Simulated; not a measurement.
**LaSi (CsCl type): how the settings move a single-point run**

Aim: see which settings change the result for LaSi (CsCl type), by how much, and at what cost.

Computed with an electronic-structure code (reference: DFT r2SCAN, scalar-relativistic, plane waves, PAW, unless a step's input says otherwise).

2 further runs of the same task are left out: 2 that didn't finish. Runs told in other sessions of the task aren't counted.

**1. The structure to begin with**

Symmetry: Pm-3m, No. 221, cubic system. Conventional cell: a = 3.731 Å, b = 3.731 Å, c = 3.731 Å, α = 90.00°, β = 90.00°, γ = 90.00°. La (site symmetry m-3m) has 8 Si at 3.23 Å in its first shell of neighbours. Si (site symmetry m-3m) has 8 La at 3.23 Å in its first shell of neighbours.

Coordinates:

```cif
data_structure
_symmetry_space_group_name_H-M 'P 1'
_symmetry_Int_Tables_number 1
_cell_length_a 3.7312
_cell_length_b 3.7312
_cell_length_c 3.7312
_cell_angle_alpha 90.000
_cell_angle_beta 90.000
_cell_angle_gamma 90.000
_cell_volume 51.95
loop_
_atom_site_label
_atom_site_type_symbol
_atom_site_fract_x
_atom_site_fract_y
_atom_site_fract_z
_atom_site_occupancy
La1 La 0.00000 0.00000 0.00000 1
Si1 Si 0.50000 0.50000 0.50000 1
```

**2. Baseline**

Input file input.yaml:

```yaml
crystal:
  lattice:
    - [3.7312239563, 0.0, 0.0]
    - [0.0, 3.7312239563, 0.0]
    - [0.0, 0.0, 3.7312239563]
  atoms:
    - { symbol: La, position: [0.0, 0.0, 0.0] }
    - { symbol: Si, position: [0.5, 0.5, 0.5] }
basis:
  ecutwfc: 500
  ecutrho_ratio: 4
kpoints:
  mp_grid: { grid: [10, 10, 10] }
hamiltonian:
  xc: r2scan
scf:
  occupations: { method: gaussian, width: 0.05 }
output:
  forces: true
  stress: true
  eigenvalues: true
```

The run is started by

```console
dft run input.yaml --threads 2 --pin off --max-ram 2662MiB --backend cpu --events-out ev --progress --plain --runs-dir out
```

From the output:

```text
[...]
Basis set: ecut = 500 eV, 1357 PW (Γ), exchange–correlation on 120×120×120 points (64 copies of the dense FFT grid, shifted against one another)
[...]
k-points: 56 of 1000
[...]
SCF iter   1: F=—  HF=-6904.591681 eV  |F-HF|=—  |Δ(HF+E_count)|=         —  Δρ=7.62e-3  dr2=5.88e-2  dr2_τ=4.80e-3  ethr=1.77e-3  ⟨swp⟩=5.1  Hψ=3682  notcnv=0
preconditioner: auto → none  [metal: Δε(μ)=0.028 eV  Ē_g=11.615 eV  σ=0.050 eV  W_gap=0.29  n_scr=6 (ndim 8)  ℏωp=18.6 eV  f_vac=0.000  D(μ)=2.52/eV (n_scr^D=26)  sad-step TF]
SCF iter   2: F=—  HF=-6904.659004 eV  |F-HF|=—  |Δ(HF+E_count)|=   6.73e-2  Δρ=4.95e-3  dr2=2.61e-2  dr2_τ=1.75e-4  ethr=3.92e-4  ⟨swp⟩=3.3  Hψ=1839  notcnv=0  defer=15
[...]
SCF iter   6: F=—  HF=-6904.658165 eV  |F-HF|=—  |Δ(HF+E_count)|=   5.32e-6  Δρ=1.40e-5  dr2=2.03e-7  dr2_τ=2.12e-9  ethr=1.87e-8  ⟨swp⟩=2.0  Hψ=1050  notcnv=0  defer=14
SCF iter   7: F=-6904.658165 eV  HF=-6904.658165 eV  |F-HF|=2.30e-10  |Δ(HF+E_count)|=   2.82e-8  Δρ=1.96e-6  dr2=2.51e-9  dr2_τ=5.40e-11  ethr=6.67e-10  ⟨swp⟩=6.8  Hψ=3462  notcnv=0
[...]
SCF converged after 7 iterations
Free energy (F): -6904.658165 eV
[...]
E sigma→0 (E₀):  -6904.656535 eV
[...]
Fermi energy:    10.712936 eV
[...]
  P = ⅓ Tr σ = -0.0024 GPa (-0.024 kbar)
[...]
```

Run time: 2.8 s. Hardware: 2 threads of Arm Neoverse V2, shared host; peak memory 0.47 GiB.

**3. Changed: xc revpbe, occupations.method methfessel_paxton, occupations.width 0.3**

Edit input.yaml of step 2 so:

```diff
@@ -14,5 +14,5 @@
 hamiltonian:
-  xc: r2scan
+  xc: revpbe
 scf:
-  occupations: { method: gaussian, width: 0.05 }
+  occupations: { method: methfessel_paxton, width: 0.3 }
 output:
@@ -20,2 +20 @@
   stress: true
-  eigenvalues: true
```

The run is started by

```console
dft run input.yaml --threads 2 --pin off --max-ram 2662MiB --backend cpu --events-out ev --progress --plain --runs-dir out
```

The log of the run, shortened:

```text
Warning: RAYON_NUM_THREADS=2 ignored (pool sized by the plan → 2); use --threads N
[...]
Pseudopotentials: kind: paw
Pseudopotential: La, paw, valence charge 11, recommended cutoff 420 eV (normal), La.paw
Pseudopotential: Si, paw, valence charge 4, recommended cutoff 420 eV (normal), Si.paw
Functional definition: revPBE
[...]
Crystal: 2 atoms, lattice volume = 51.946 Å³
Basis set: ecut = 500 eV, 1357 PW (Γ), exchange–correlation on 60×60×60 points (8 copies of the dense FFT grid, shifted against one another)
Bands: 12, of which v1, the nominal top of the filled ones, is band 8 counted from 1 (7 counted from 0)
Symmetry: 48 space group operations
Space group: Pm-3m (ITA 221), of the structure as read, at distance tolerance 3.7e-5 Å
k-points: 56 of 1000
[...]
SCF iter   1: F=—  HF=-6895.822142 eV  |F-HF|=—  |Δ(HF+E_count)|=         —  Δρ=4.23e-3  dr2=8.45e-3  ethr=1.77e-3  ⟨swp⟩=4.5  Hψ=3355  notcnv=0
[...]
SCF iter   6: F=-6895.821979 eV  HF=-6895.821979 eV  |F-HF|=1.06e-8  |Δ(HF+E_count)|=   1.29e-6  S|Δr|=    0.00e0  Δρ=7.63e-6  dr2=2.17e-8  ethr=6.67e-10  ⟨swp⟩=3.9  Hψ=2813  notcnv=0
[...]
SCF converged after 6 iterations
Stability not checked: this state was not tested for a lower state beside it, because cold or Methfessel-Paxton smearing, or corrected tetrahedra, fill the levels in a way that the test cannot read (fill_not_monotonic; see scf.lower_state_search)
Free energy (F): -6895.821979 eV
[...]
E sigma→0 (E₀):  -6895.820109 eV
Entropy (-TS):   -0.007480 eV (-3.740 meV/atom)
Fermi energy:    10.667087 eV
[...]
--- Forces (eV/Å), atoms counted from 1 ---
  atom   1  La    -0.00000000     0.00000000     0.00000000
  atom   2  Si    -0.00000000    -0.00000000     0.00000000
[...]
--- Stress (GPa, compression-positive) ---
        0.420228      -0.000000       0.000000
       -0.000000       0.420228       0.000000
        0.000000       0.000000       0.420228
  P = ⅓ Tr σ = 0.4202 GPa (4.202 kbar)
```

Wall time 1.4 s (2 threads of Arm Neoverse V2, shared host); peak memory 0.35 GiB.

Total energies don't compare across a change of functional; the pressure goes from 0.0 to 0.4 GPa. The smearing changed too. Cost: 6 SCF cycles against 7, 1.4 s against 2.8 s.

**4. Changed: starting moments, ecutwfc 350 eV, spin_polarized true**

Input file input.yaml:

```yaml
crystal:
  lattice:
    - [3.7312239563, 0.0, 0.0]
    - [0.0, 3.7312239563, 0.0]
    - [0.0, 0.0, 3.7312239563]
  atoms:
    - { symbol: La, position: [0.0, 0.0, 0.0], spin: 2.0 }
    - { symbol: Si, position: [0.5, 0.5, 0.5], spin: 2.0 }
basis:
  ecutwfc: "350 eV"
  ecutrho_ratio: 4
kpoints:
  mp_grid: { grid: [10, 10, 10] }
hamiltonian:
  xc: r2scan
scf:
  occupations: { method: gaussian, width: 0.05 }
output:
  forces: true
  stress: true
  write_density: true
  write_potential: true
  elf: true
  volumetric_format: npy
magnetization:
  spin_polarized: true
```

The run is started by

```console
dft run input.yaml --threads 2 --pin off --max-ram 2662MiB --backend cpu --events-out ev --progress --plain --runs-dir out
```

The log of the run, shortened:

```text
Warning: basis.ecutwfc = 350 eV is below the records' recommended 500 eV, and the density's cutoff is lower with it unless basis.ecutrho_ratio is high enough to keep the records' density cutoff: compare with a run at a higher cutoff
Warning: basis.ecutrho_ratio = 4 (ecutrho = 1400 eV) is below the records' recommended 2000 eV
Warning: where an SCF of this run starts from atoms to list the orders of its open shells, La (site 0, from 0) starts with 0.13 μB on its 4f shell and 0.87 μB on its 5d shell, in the place of the 2.00 μB that the deck gives it: its open shells can hold no more by Hund's first rule. To [...]
Warning: RAYON_NUM_THREADS=2 ignored (pool sized by the plan → 2); use --threads N
[...]
[... 1 set-up line as earlier in the session ...]
Pseudopotential: La, paw, valence charge 11, recommended cutoff 500 eV (meta_gga), La.paw
Pseudopotential: Si, paw, valence charge 4, recommended cutoff 500 eV (meta_gga), Si.paw
Functional definition: r2SCAN
[...]
Crystal: 2 atoms, lattice volume = 51.946 Å³
Basis set: ecut = 350 eV, 751 PW (Γ), exchange–correlation on 96×96×96 points (64 copies of the dense FFT grid, shifted against one another)
[...]
this state was not tested for a lower state beside it, because the mixer in use, unlike msr1, does not test its closes by its own steps (another_mixer; see scf.mixing.algorithm and scf.lower_state_search)
SCF converged after 35 iterations
Magnetization: -0.1844 μB (7.4078 up, 7.5922 down)
Absolute magnetization: 0.1934 μB (∫|ρ↑−ρ↓|, with the PAW one-centre terms)
Spin contamination: 0.0020 ħ² per cell (⟨S²⟩ above its minimum at these occupations)
Per-site moments (μB) at R_I (Å): [(-0.033868918424092544, 1.3329255775130124), (-0.10842805915633508, 1.3329255775130124)]
Free energy (F): -6904.645122 eV
[...]
E sigma→0 (E₀):  -6904.643824 eV
Entropy (-TS):   -0.002596 eV (-1.298 meV/atom)
Fermi energy:    10.705734 eV
[...]
--- Forces (eV/Å), atoms counted from 1 ---
  atom   1  La    -0.00000000    -0.00000000    -0.00000000
  atom   2  Si     0.00000000     0.00000000    -0.00000000
[...]
--- Stress (GPa, compression-positive) ---
        0.041763       0.000000       0.000000
        0.000000       0.041763       0.000000
        0.000000       0.000000       0.041763
  P = ⅓ Tr σ = 0.0418 GPa (0.418 kbar)
--- Band table (eV; the first three rows and the last of 112) ---
  k-point 0 ↑: bands = ["-23.2673", "-6.2272", "-6.2272", "-6.2272", "1.8493", "9.7710", "9.7710", "11.6844", "11.6844", "11.6844", "13.0192", "13.0192", "13.0192", "13.3035"]
[...]
```

Wall time 13 s (2 threads of Arm Neoverse V2, shared host); peak memory 0.42 GiB.

Changing the spin polarisation and cutoff moves the energy by +6.5 meV/atom, and the absolute moment goes from 0.00 to 0.19 μB. The log warns that the cutoff is under what these potentials recommend, so the shift holds truncation error.

**5. Comparison**

| run | ending | energy change | pressure (GPa) | gap (eV) | abs. moment (μB) | force (eV/Å) | cycles | time |
| --- | --- | --- | --- | --- | --- | --- | --- | --- |
| reference | converged | 0 | 0.0 | 0.00 | 0.00 | 0.00 | 7 | 2.8 s |
| 1: xc revpbe, occupations.method methfessel_paxton, occupations.width 0.3 | converged | not comparable | 0.4 | 0.00 | 0.00 | 0.00 | 6 | 1.4 s |
| 2: starting moments, ecutwfc 350 eV, spin_polarized true | converged | +6.5 meV/atom | 0.0 | 0.00 | 0.19 | 0.00 | 35 | 13 s |

Times don't compare one to one where runs were asked for different outputs or read a saved state (see the inputs); cycles may leave out searches for a lower state.

Residual by cycle in the longest SCF loop of each run; runs are numbered as in the table. The quantity is the density residual dr2, in eV.

```csv
cycle,reference,run 1,run 2
1,0.0588,0.00845,0.257
4,4.2e-5,9.5e-5,0.00651
7,2.5e-9,-,5.0e-5
10,-,-,4.6e-8
13,-,-,4.1e-5
16,-,-,2.3e-6
20,-,-,2.8e-6
23,-,-,4.4e-6
26,-,-,5.1e-9
29,-,-,5.0e-9
32,-,-,2.6e-11
35,-,-,7.3e-14
```

**Reading.** «starting moments, ecutwfc 350 eV, spin_polarized true» moves the energy by +6.5 meV/atom. Run 2 ran under the cutoff that the potentials recommend, as the log warns, so basis error is mixed into its values.
